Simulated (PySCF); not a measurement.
**C3H9AlOSi: NMR shifts, electronic excitations and K edges in gas and solvents**

Aim: compute the NMR shifts, electronic excitations and K edges of C3H9AlOSi (`[AlH2][O][SiH2]C1CC1`), and see what a dielectric continuum does where one was used.

Computed with PySCF 2.14.0, with density-fitted response routines of our own, on a single molecule, in the gas phase or a continuum. Atoms are numbered from 0 throughout.

## Step 1: Starting geometry

15 atoms, charge 0, multiplicity 1; geometry from: GFN2-xTB.

Bonds of the start (Å): Al0–O1 1.67, O1–Si2 1.64, Si2–C3 1.89, C3–C4 1.51, C4–C5 1.49, C5–C3 1.50, Al0–H6 1.53, Al0–H7 1.53, Si2–H8 1.46, Si2–H9 1.46, C3–H10 1.08, C4–H11 1.08, C4–H12 1.08, C5–H13 1.08, C5–H14 1.09.

## Step 2: Optimising the geometry at PBE0-D3(BJ)/def2-SVP

What the job is given:

```
{"job": {"xc": "PBE0", "basis": "def2-SVP", "d3": "d3bj", "grid": 1, "kind": "geom"}, "charge": 0, "multiplicity": 1}
Al     2.225774     0.639422     0.922670
O      1.479779     0.662227    -0.567194
Si     0.410130     0.514607    -1.802043
C     -1.139733    -0.225505    -1.020472
C     -0.997915    -1.292637     0.031296
C     -1.446278     0.073234     0.421734
H      2.115833    -0.586484     1.838874
H      3.081566     1.841748     1.341438
H      1.018486    -0.391744    -2.778267
H      0.173793     1.866733    -2.310463
H     -2.005642    -0.324141    -1.664466
H     -1.713200    -2.101693     0.050338
H      0.004051    -1.584112     0.321129
H     -2.473708     0.228789     0.717015
H     -0.737349     0.687547     0.970845
```

Output:

```text
step   0  E = -726.16238941  max force = 0.017843
step   1  E = -726.16797823  max force = 0.005062
step   2  E = -726.16827307  max force = 0.002208
step   3  E = -726.16839763  max force = 0.001243
step   4  E = -726.16844581  max force = 0.001493
step   5  E = -726.16852524  max force = 0.001423
step   6  E = -726.16857953  max force = 0.001240
step   7  E = -726.16860434  max force = 0.000843
step   8  E = -726.16861058  max force = 0.000349
optimisation converged
```

Run time: 2.7 min. Hardware: 1 thread, shared host.

Relaxation path:

```
step  energy from step 0 (eV)  largest force component (eV/Å)
   0                   0.0000                          0.9175
   1                  -0.1521                          0.2603
   2                  -0.1601                          0.1135
   3                  -0.1635                          0.0639
   4                  -0.1648                          0.0768
   5                  -0.1670                          0.0732
   6                  -0.1684                          0.0638
   7                  -0.1691                          0.0433
   8                  -0.1693                          0.0179
```

Close pairs (by a distance rule), those that changed most:

```
  bond  before (Å)  after (Å)  change (Å)
Al0–H6       1.534      1.585      +0.051
Al0–H7       1.534      1.582      +0.048
Si2–H9       1.464      1.496      +0.033
Si2–H8       1.464      1.497      +0.032
Al0–O1       1.666      1.698      +0.031
Si2–C3       1.887      1.863      -0.024
C4–H11       1.080      1.093      +0.013
C3–H10       1.084      1.097      +0.013
```

The next job starts from the end point, and lists it.

```
                         at the end point                value
  point group (found at 0.08 Å tolerance)                   C1
rotational constants (GHz, main isotopes)  3.632, 1.420, 1.133
                        dipole moment (D)                 0.75
```

## Step 3: Nuclear shieldings: PBE0/pcSseg-1 in cyclohexane

What the job is given:

```
{"job": {"kind": "nmr", "xc": "PBE0", "basis": "pcSseg-1", "solvent": "cyclohexane", "pop": true}, "charge": 0, "multiplicity": 1}
Al     2.539127     0.682737     0.909265
O      1.474842     0.679727    -0.413438
Si     0.407607     0.513267    -1.665026
C     -1.157626    -0.269084    -1.025839
C     -1.097668    -1.298599     0.076053
C     -1.658991     0.055345     0.360048
H      2.543095    -0.587312     1.857467
H      3.457622     1.951870     1.132087
H      1.024530    -0.343029    -2.726522
H      0.113034     1.856560    -2.254835
H     -1.935152    -0.429372    -1.782852
H     -1.788785    -2.144307     0.024247
H     -0.119304    -1.549323     0.498597
H     -2.738826     0.149123     0.503799
H     -1.069377     0.739925     0.978187
```

Level: GIAO PBE0/pcSseg-1 NMR shielding, non-relativistic, IEF-PCM cyclohexane.

Output:

```text
coarse grid: 13176 points
cycle   1  E = -726.2477031421  dE =  4.735e-01  |g| = 8.500e-01  |ddm| = 3.452e+00
cycle   2  E = -725.8947622250  dE =  3.529e-01  |g| = 1.561e+00  |ddm| = 1.750e+00
cycle   3  E = -726.3814250293  dE = -4.867e-01  |g| = 1.353e-01  |ddm| = 1.315e+00
cycle   4  E = -726.3844615680  dE = -3.037e-03  |g| = 7.049e-02  |ddm| = 1.641e-01
cycle   5  E = -726.3856725461  dE = -1.211e-03  |g| = 9.657e-03  |ddm| = 6.326e-02
cycle   6  E = -726.3856928019  dE = -2.026e-05  |g| = 2.059e-03  |ddm| = 1.183e-02
cycle   7  E = -726.3856936875  dE = -8.856e-07  |g| = 8.162e-04  |ddm| = 2.798e-03
final grid: 117000 points
cycle   8  E = -726.4306961934  dE = -1.986e-05  |g| = 9.360e-03  |ddm| = 2.694e-02
cycle   9  E = -726.4306736711  dE =  2.252e-05  |g| = 1.430e-02  |ddm| = 1.692e-02
cycle  10  E = -726.4307145919  dE = -4.092e-05  |g| = 1.369e-03  |ddm| = 1.002e-02
cycle  11  E = -726.4307149769  dE = -3.850e-07  |g| = 1.625e-04  |ddm| = 1.063e-03
cycle  12  E = -726.4307149822  dE = -5.283e-09  |g| = 3.230e-05  |ddm| = 1.907e-04
cycle  13  E = -726.4307149824  dE = -1.662e-10  |g| = 1.084e-05  |ddm| = 3.762e-05
converged SCF energy = -726.4307149824

GIAO shielding tensors (ppm)
atom      isotropic    diamagn.    paramagn.     s11        s22        s33       span
  0 Al     392.477     793.665    -401.188    328.729    378.486    470.216    141.487
  1 O      267.768     396.338    -128.569    216.223    244.433    342.649    126.426
  2 Si     375.203     878.394    -503.192    339.018    365.720    420.871     81.853
  3 C      189.110     258.810     -69.699    159.471    176.231    231.628     72.158
  4 C      182.518     251.681     -69.163    157.374    176.000    214.180     56.806
  5 C      182.592     251.666     -69.074    157.972    175.761    214.041     56.070
  6 H       26.860      28.944      -2.084     23.134     26.021     31.423      8.289
  7 H       26.850      27.781      -0.932     23.476     24.547     32.526      9.050
  8 H       26.086      27.992      -1.905     22.681     24.278     31.301      8.620
  9 H       26.058      27.990      -1.932     22.625     24.237     31.311      8.685
 10 H       31.724      30.928       0.796     25.037     27.142     42.992     17.956
 11 H       30.578      30.236       0.342     24.517     26.084     41.133     16.616
 12 H       30.711      32.490      -1.779     24.049     28.784     39.298     15.249
 13 H       30.578      30.232       0.346     24.540     26.076     41.118     16.578
 14 H       30.900      32.560      -1.660     24.330     29.091     39.278     14.948
```

It took 50 s on 1 thread, shared host.

Shifts follow as δ = σ(reference) − σ, with reference shieldings (ppm) from runs at the same level and on the same kind of geometry: ¹H TMS 31.26, ¹³C TMS 184.8, ²⁹Si TMS 351.9, ¹⁷O H2O 338.3, ²⁷Al AlH4- 484.0. The references are single molecules in the same continuum, so shifts against H2O, NH3, PH3, H3PO4 or CFCl3 are not on the usual liquid scales and can be off by tens of ppm. Shifts against hydride references such as AlH4− lie on their own scale. Atoms listed in one row are averaged.

```
   atoms                               environment  σ (ppm)  δ (ppm)
  C4, C5                three-membered-ring carbon    182.6      2.3
      C3                three-membered-ring carbon    189.1     -4.3
  H8, H9      hydrogen on a silicon bonded to C, O    26.07     5.18
  H6, H7      hydrogen on an aluminium bonded to O    26.85     4.40
H11, H13  hydrogen on a three-membered-ring carbon    30.58     0.68
H12, H14  hydrogen on a three-membered-ring carbon    30.81     0.45
     H10  hydrogen on a three-membered-ring carbon    31.72    -0.47
     Al0                aluminium bonded to O, 2 H    392.5     91.5
      O1                   oxygen bonded to Al, Si    267.8     70.5
     Si2               silicon bonded to C, O, 2 H    375.2    -23.3
```

Charges from the same density, by scheme (e):

```
 atoms  Mulliken    IAO  Hirshfeld  ESP fit
   Al0      0.99   0.91       0.59     1.02
    O1     -0.82  -0.89      -0.37    -0.47
   Si2      0.93   1.01       0.39     0.33
    C3     -0.55  -0.45      -0.14    -0.21
C4, C5     -0.23  -0.27      -0.09    -0.33
```

Mayer bond orders: Al0–O1 0.86, O1–Si2 0.94, Si2–C3 0.87, C3–C4 0.95, C4–C5 0.97, C5–C3 0.95.

Ring of atoms C3, C4, C5: NICS(0) -45.3, NICS(1) -8.8, NICS(1)zz -25.3 ppm (means of both faces).

In rings of three or four atoms NICS is ruled by the nearby σ bonds, so it says little on aromaticity.

## Step 4: Shielding tensors: PBE0/pcSseg-1 in dichloromethane

Settings changed since step 3:

```diff
@@ -1,2 +1,2 @@
-{"job": {"kind": "nmr", "xc": "PBE0", "basis": "pcSseg-1", "solvent": "cyclohexane", "pop": true}, "charge": 0, "multiplicity": 1}
+{"job": {"kind": "nmr", "xc": "PBE0", "basis": "pcSseg-1", "solvent": "dichloromethane", "pop": false}, "charge": 0, "multiplicity": 1}
 Al     2.539127     0.682737     0.909265
```

Method: GIAO PBE0/pcSseg-1 NMR shielding, non-relativistic, IEF-PCM dichloromethane.

Output:

```text
coarse grid: 13176 points
cycle   1  E = -726.2522568985  dE =  4.693e-01  |g| = 8.475e-01  |ddm| = 3.452e+00
cycle   2  E = -725.9197360362  dE =  3.325e-01  |g| = 1.532e+00  |ddm| = 1.744e+00
cycle   3  E = -726.3852128026  dE = -4.655e-01  |g| = 1.301e-01  |ddm| = 1.295e+00
cycle   4  E = -726.3879358888  dE = -2.723e-03  |g| = 6.794e-02  |ddm| = 1.529e-01
cycle   5  E = -726.3890669977  dE = -1.131e-03  |g| = 8.556e-03  |ddm| = 6.006e-02
cycle   6  E = -726.3890819215  dE = -1.492e-05  |g| = 1.864e-03  |ddm| = 1.006e-02
cycle   7  E = -726.3890826517  dE = -7.302e-07  |g| = 7.902e-04  |ddm| = 2.624e-03
final grid: 117000 points
cycle   8  E = -726.4340799029  dE = -2.003e-05  |g| = 9.322e-03  |ddm| = 2.687e-02
cycle   9  E = -726.4340581545  dE =  2.175e-05  |g| = 1.417e-02  |ddm| = 1.682e-02
cycle  10  E = -726.4340981749  dE = -4.002e-05  |g| = 1.349e-03  |ddm| = 9.860e-03
cycle  11  E = -726.4340985482  dE = -3.733e-07  |g| = 1.550e-04  |ddm| = 1.026e-03
cycle  12  E = -726.4340985529  dE = -4.730e-09  |g| = 3.240e-05  |ddm| = 1.834e-04
cycle  13  E = -726.4340985531  dE = -1.564e-10  |g| = 1.204e-05  |ddm| = 3.858e-05
converged SCF energy = -726.4340985531

GIAO shielding tensors (ppm)
atom      isotropic    diamagn.    paramagn.     s11        s22        s33       span
  0 Al     399.788     793.308    -393.520    343.100    380.704    475.558    132.458
  1 O      272.266     396.300    -124.034    225.065    250.750    340.984    115.919
  2 Si     375.645     878.405    -502.760    338.311    366.780    421.845     83.535
  3 C      189.364     258.840     -69.477    159.732    176.304    232.055     72.323
  4 C      182.936     251.895     -68.959    157.775    176.342    214.692     56.917
  5 C      183.086     251.873     -68.787    158.287    176.354    214.617     56.329
  6 H       27.038      29.119      -2.081     23.308     26.218     31.586      8.278
  7 H       27.023      27.951      -0.927     23.652     24.737     32.681      9.028
  8 H       26.124      28.077      -1.953     22.709     24.318     31.345      8.636
  9 H       26.106      28.089      -1.983     22.665     24.289     31.364      8.699
 10 H       31.647      30.824       0.823     24.924     27.018     42.998     18.074
 11 H       30.538      30.168       0.370     24.457     25.993     41.165     16.709
 12 H       30.706      32.518      -1.813     24.025     28.735     39.357     15.332
 13 H       30.546      30.164       0.382     24.500     25.972     41.166     16.666
 14 H       30.784      32.441      -1.656     24.201     28.897     39.255     15.055
```

Wall time 44 s (1 thread, shared host).

In short: δ C4 2.3, C3 -4.0, Al0 80.7, O1 69.8, H8 5.13, H6 4.21 ppm (means over like atoms).

## Step 5: TDDFT and polarisability: CAM-B3LYP/def2-SVPD

Settings changed since step 4:

```diff
@@ -1,2 +1,2 @@
-{"job": {"kind": "nmr", "xc": "PBE0", "basis": "pcSseg-1", "solvent": "dichloromethane", "pop": false}, "charge": 0, "multiplicity": 1}
+{"job": {"kind": "uv", "xc": "CAM-B3LYP", "basis": "def2-SVPD", "dynamic": true, "nstates": 6, "ntriplets": 0}, "charge": 0, "multiplicity": 1}
 Al     2.539127     0.682737     0.909265
```

Method: TDDFT CAM-B3LYP/def2-SVPD, vertical, gas phase, core orbitals frozen in the response.

Output:

```text
coarse grid: 13176 points
cycle   1  E = -726.3028137253  dE =  5.271e-01  |g| = 8.113e-01  |ddm| = 5.906e+00
cycle   2  E = -726.1332896036  dE =  1.695e-01  |g| = 1.253e+00  |ddm| = 2.822e+00
cycle   3  E = -726.4354947506  dE = -3.022e-01  |g| = 7.125e-02  |ddm| = 1.503e+00
cycle   4  E = -726.4364320284  dE = -9.373e-04  |g| = 4.077e-02  |ddm| = 2.250e-01
cycle   5  E = -726.4368555929  dE = -4.236e-04  |g| = 5.209e-03  |ddm| = 6.312e-02
cycle   6  E = -726.4368633677  dE = -7.775e-06  |g| = 1.144e-03  |ddm| = 2.000e-02
final grid: 117000 points
cycle   7  E = -726.5507552176  dE = -2.372e-05  |g| = 3.116e-03  |ddm| = 9.578e-02
cycle   8  E = -726.5507552230  dE = -5.376e-09  |g| = 3.319e-03  |ddm| = 1.334e-02
cycle   9  E = -726.5507578458  dE = -2.623e-06  |g| = 3.440e-04  |ddm| = 4.256e-03
cycle  10  E = -726.5507578622  dE = -1.638e-08  |g| = 2.275e-04  |ddm| = 8.527e-04
cycle  11  E = -726.5507578725  dE = -1.027e-08  |g| = 3.257e-05  |ddm| = 3.445e-04
cycle  12  E = -726.5507578728  dE = -2.985e-10  |g| = 6.903e-06  |ddm| = 1.068e-04
converged SCF energy = -726.5507578728

Static polarisability (au): isotropic 88.215, principal 79.779 90.949 93.918

Singlet excitations
state   eV       nm        f      main configurations
  1   5.6312    220.2   0.00011   H->L 0.55, H-2->L 0.39
  2   6.9043    179.6   0.02013   H->L 0.33, H-2->L 0.28, H-1->L 0.14
  3   6.9386    178.7   0.03351   H-1->L 0.68, H-3->L 0.10, H-4->L 0.08
  4   7.0612    175.6   0.00165   H->L+1 0.62, H->L+2 0.14
  5   7.3553    168.6   0.00198   H-1->L+1 0.66, H-1->L+2 0.08
  6   7.5866    163.4   0.01057   H-4->L 0.31, H-2->L+1 0.21, H-2->L 0.14
```

Wall time 79 s (1 thread, shared host).

Frontier orbitals and where they lie:

```
orbital      eV                       atoms
 HOMO−3  -10.48   O1 25 %, C3 19 %, C5 16 %
 HOMO−2   -9.82  Al0 19 %, C4 17 %, H6 14 %
 HOMO−1   -9.54  C3 20 %, C5 19 %, Si2 16 %
   HOMO   -9.33  O1 17 %, C3 16 %, Si2 13 %
   LUMO   -0.24  Al0 59 %, O1 15 %, H6 11 %
 LUMO+1    0.72  Al0 54 %, Si2 11 %, O1 7 %
 LUMO+2    1.19  Al0 60 %, H7 12 %, H6 11 %
```

With each of the 6 states as a Gaussian band of 0.4 eV half-width at 1/e, the curve within the window shown has maxima at 178 nm (ε 2,300) L/(mol cm). Beyond the last state computed it falls off for lack of states. The curve at chosen wavelengths:

nm, ε (L/mol/cm) and a bar:
```
      157        265 ###
      161        502 #######
      164        693 #########
      168       1068 ##############
      171       1496 ####################
      175       2083 ###########################
      178       2283 ##############################
      182       2044 ###########################
      185       1590 #####################
      189        927 ############
      193        438 ######
      196        221 ###
      200         78 #
      203         33 
      207         11 
      210          6 
      214          5 
      218          5 
      221          4 
      225          4 
      228          3 
      232          3 
      235          2 
      239          1 
      242          1 
      246          0
```

Ground-state properties from the same run:

```
           property  computed
  dipole moment (D)      0.72
polarisability (Å³)     13.07
 HOMO–LUMO gap (eV)      9.09
      −ε(HOMO) (eV)      9.33
C6 with itself (au)      2868
```

## Step 6: Excited states and response: CAM-B3LYP/def2-SVPD in cyclohexane

Settings changed since step 5:

```diff
@@ -1,2 +1,2 @@
-{"job": {"kind": "uv", "xc": "CAM-B3LYP", "basis": "def2-SVPD", "dynamic": true, "nstates": 6, "ntriplets": 0}, "charge": 0, "multiplicity": 1}
+{"job": {"kind": "uv", "xc": "CAM-B3LYP", "basis": "def2-SVPD", "solvent": "cyclohexane", "nstates": 6, "ntriplets": 0}, "charge": 0, "multiplicity": 1}
 Al     2.539127     0.682737     0.909265
```

With the program's defaults for keys left out, this is: TDDFT CAM-B3LYP/def2-SVPD, vertical, IEF-PCM cyclohexane (non-equilibrium linear response), core orbitals frozen in the response.

Output:

```text
coarse grid: 13176 points
cycle   1  E = -726.3065204217  dE =  5.238e-01  |g| = 8.092e-01  |ddm| = 5.902e+00
cycle   2  E = -726.1432911244  dE =  1.632e-01  |g| = 1.240e+00  |ddm| = 2.823e+00
cycle   3  E = -726.4382834567  dE = -2.950e-01  |g| = 6.943e-02  |ddm| = 1.507e+00
cycle   4  E = -726.4391625005  dE = -8.790e-04  |g| = 4.031e-02  |ddm| = 2.157e-01
cycle   5  E = -726.4395770085  dE = -4.145e-04  |g| = 4.797e-03  |ddm| = 6.083e-02
cycle   6  E = -726.4395837050  dE = -6.696e-06  |g| = 1.072e-03  |ddm| = 1.882e-02
final grid: 117000 points
cycle   7  E = -726.5534689048  dE = -2.379e-05  |g| = 3.040e-03  |ddm| = 9.516e-02
cycle   8  E = -726.5534689573  dE = -5.248e-08  |g| = 3.219e-03  |ddm| = 1.332e-02
cycle   9  E = -726.5534714159  dE = -2.459e-06  |g| = 3.407e-04  |ddm| = 4.131e-03
cycle  10  E = -726.5534714318  dE = -1.590e-08  |g| = 2.269e-04  |ddm| = 8.540e-04
cycle  11  E = -726.5534714421  dE = -1.027e-08  |g| = 3.024e-05  |ddm| = 3.502e-04
cycle  12  E = -726.5534714423  dE = -2.628e-10  |g| = 6.688e-06  |ddm| = 1.052e-04
converged SCF energy = -726.5534714423

Static polarisability (au): isotropic 98.412, principal 89.918 100.927 104.391

Singlet excitations
state   eV       nm        f      main configurations
  1   5.7348    216.2   0.00013   H->L 0.54, H-2->L 0.39
  2   7.0285    176.4   0.03130   H->L 0.26, H->L+1 0.18, H-2->L 0.18
  3   7.0840    175.0   0.03727   H-1->L 0.57, H->L+1 0.14, H-3->L 0.09
  4   7.0958    174.7   0.00618   H->L+1 0.30, H-2->L 0.13, H-4->L 0.12
  5   7.3801    168.0   0.00271   H-1->L+1 0.64, H-1->L+2 0.10
  6   7.6462    162.2   0.02417   H-2->L+1 0.41, H-2->L+2 0.17, H-4->L 0.10
```

It took 72 s on 1 thread, shared host.

This run: HOMO -9.26 eV, LUMO -0.01 eV; lowest singlet 5.73 eV.

## Step 7: Ultraviolet spectrum: CAM-B3LYP/def2-SVPD in dichloromethane

Settings changed since step 6:

```diff
@@ -1,2 +1,2 @@
-{"job": {"kind": "uv", "xc": "CAM-B3LYP", "basis": "def2-SVPD", "solvent": "cyclohexane", "nstates": 6, "ntriplets": 0}, "charge": 0, "multiplicity": 1}
+{"job": {"kind": "uv", "xc": "CAM-B3LYP", "basis": "def2-SVPD", "solvent": "dichloromethane", "nstates": 6, "ntriplets": 0}, "charge": 0, "multiplicity": 1}
 Al     2.539127     0.682737     0.909265
```

With the program's defaults for keys left out, this is: TDDFT CAM-B3LYP/def2-SVPD, vertical, IEF-PCM dichloromethane (non-equilibrium linear response), core orbitals frozen in the response.

Output:

```text
coarse grid: 13176 points
cycle   1  E = -726.3107602196  dE =  5.200e-01  |g| = 8.070e-01  |ddm| = 5.897e+00
cycle   2  E = -726.1542398883  dE =  1.565e-01  |g| = 1.226e+00  |ddm| = 2.836e+00
cycle   3  E = -726.4416826033  dE = -2.874e-01  |g| = 6.781e-02  |ddm| = 1.517e+00
cycle   4  E = -726.4425221988  dE = -8.396e-04  |g| = 3.984e-02  |ddm| = 2.057e-01
cycle   5  E = -726.4429289990  dE = -4.068e-04  |g| = 4.455e-03  |ddm| = 5.913e-02
cycle   6  E = -726.4429350874  dE = -6.088e-06  |g| = 1.029e-03  |ddm| = 1.773e-02
final grid: 117000 points
cycle   7  E = -726.5568109844  dE = -2.389e-05  |g| = 2.976e-03  |ddm| = 9.416e-02
cycle   8  E = -726.5568110884  dE = -1.040e-07  |g| = 3.130e-03  |ddm| = 1.338e-02
cycle   9  E = -726.5568134029  dE = -2.315e-06  |g| = 3.387e-04  |ddm| = 4.030e-03
cycle  10  E = -726.5568134187  dE = -1.579e-08  |g| = 2.264e-04  |ddm| = 8.543e-04
cycle  11  E = -726.5568134290  dE = -1.031e-08  |g| = 2.846e-05  |ddm| = 3.643e-04
cycle  12  E = -726.5568134292  dE = -2.535e-10  |g| = 6.666e-06  |ddm| = 1.067e-04
converged SCF energy = -726.5568134292

Static polarisability (au): isotropic 112.898, principal 105.877 112.861 119.956

Singlet excitations
state   eV       nm        f      main configurations
  1   5.9234    209.3   0.00015   H->L 0.53, H-2->L 0.38
  2   7.1219    174.1   0.00716   H->L+1 0.59, H->L+2 0.18
  3   7.2252    171.6   0.04275   H-1->L 0.29, H->L 0.28, H-2->L 0.16
  4   7.2830    170.2   0.02750   H-1->L 0.44, H-4->L 0.19, H-2->L 0.14
  5   7.4188    167.1   0.00305   H-1->L+1 0.61, H-1->L+2 0.12
  6   7.7062    160.9   0.02921   H-2->L+1 0.42, H-2->L+2 0.23
```

Wall time 68 s (1 thread, shared host).

In short: HOMO -9.22 eV, LUMO 0.22 eV; lowest singlet 5.92 eV.

(Part 1 of 2 ends here.)
